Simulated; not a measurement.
CH5BFN, SMILES BNCF: a rigid torsion scan, run with an electronic-structure code through its Python package.

`torsion.py`:
```python
import dft
from ase import Atoms

atoms = Atoms(["B", "N", "C", "F", "H", "H", "H", "H", "H"], positions=[
    (-0.4093, 1.0481, -0.6972),
    (0.3401, 0.5072, 0.4541),
    (0.0429, -0.9206, 0.5812),
    (0.6213, -1.6127, -0.5081),
    (-0.2883, 0.6895, -1.8279),
    (-1.2256, 1.9847, -0.5147),
    (1.3842, 0.6345, 0.2322),
    (-0.9745, -1.0948, 0.7193),
    (0.5977, -1.2822, 1.5439),
])

first = (
    dft.Crystal.molecule_from_ase(atoms).calculation()
    .basis(gaussian="6-31G*")
    .functional("cam_b3lyp")
    .relax(force_tolerance=0.02, max_steps=80)
)
atoms.positions = first.run().report["positions_ang"]

start = atoms.get_dihedral(2, 1, 0, 4)
energies = {}
for turn in range(0, 360, 30):
    turned = atoms.copy()
    turned.set_dihedral(2, 1, 0, 4, start + turn, indices=[0, 4, 5])
    calc = (
        dft.Crystal.molecule_from_ase(turned).calculation()
        .basis(gaussian="6-31G*")
        .functional("cam_b3lyp")
    )
    energies[round((start + turn) % 360)] = calc.run().report["free_energy_ev"]
floor = min(energies.values())
print("dihedral C2-N1-B0-H4 (deg)   E - E(min) (eV)")
for angle, e in sorted(energies.items()):
    print(f"{angle:8d} {(e - floor):14.3f}  " + "#" * int(30 * (e - floor) / max(max(energies.values()) - floor, 1e-9)))
```

Where along the turn do the lowest and the highest point lie, and how far apart are they?

The lowest point is at 182° and the highest at 92°, 1.678 eV (161.9 kJ/mol) above it, with the rest of the molecule held.

The output:

Output of `python torsion.py`:
```text
dihedral C2-N1-B0-H4 (deg)   E - E(min) (eV)
       2          0.001
      32          0.312  #####
      62          1.101  ###################
      92          1.678  ##############################
     122          1.103  ###################
     152          0.313  #####
     182          0.000
     212          0.311  #####
     242          1.100  ###################
     272          1.678  #############################
     302          1.104  ###################
     332          0.314  #####
```

The scan is rigid and the energies are electronic, in a modest basis. With rigid groups the curve can differ much from the relaxed path, the start wasn't checked as a minimum of this torsion, and equivalent turns needn't return to the same energy. Hardware and time: 63 s on 1 thread of Intel(R) Xeon(R) Platinum 8488C (Sapphire Rapids) (shared host), peak memory 0.25 GiB.
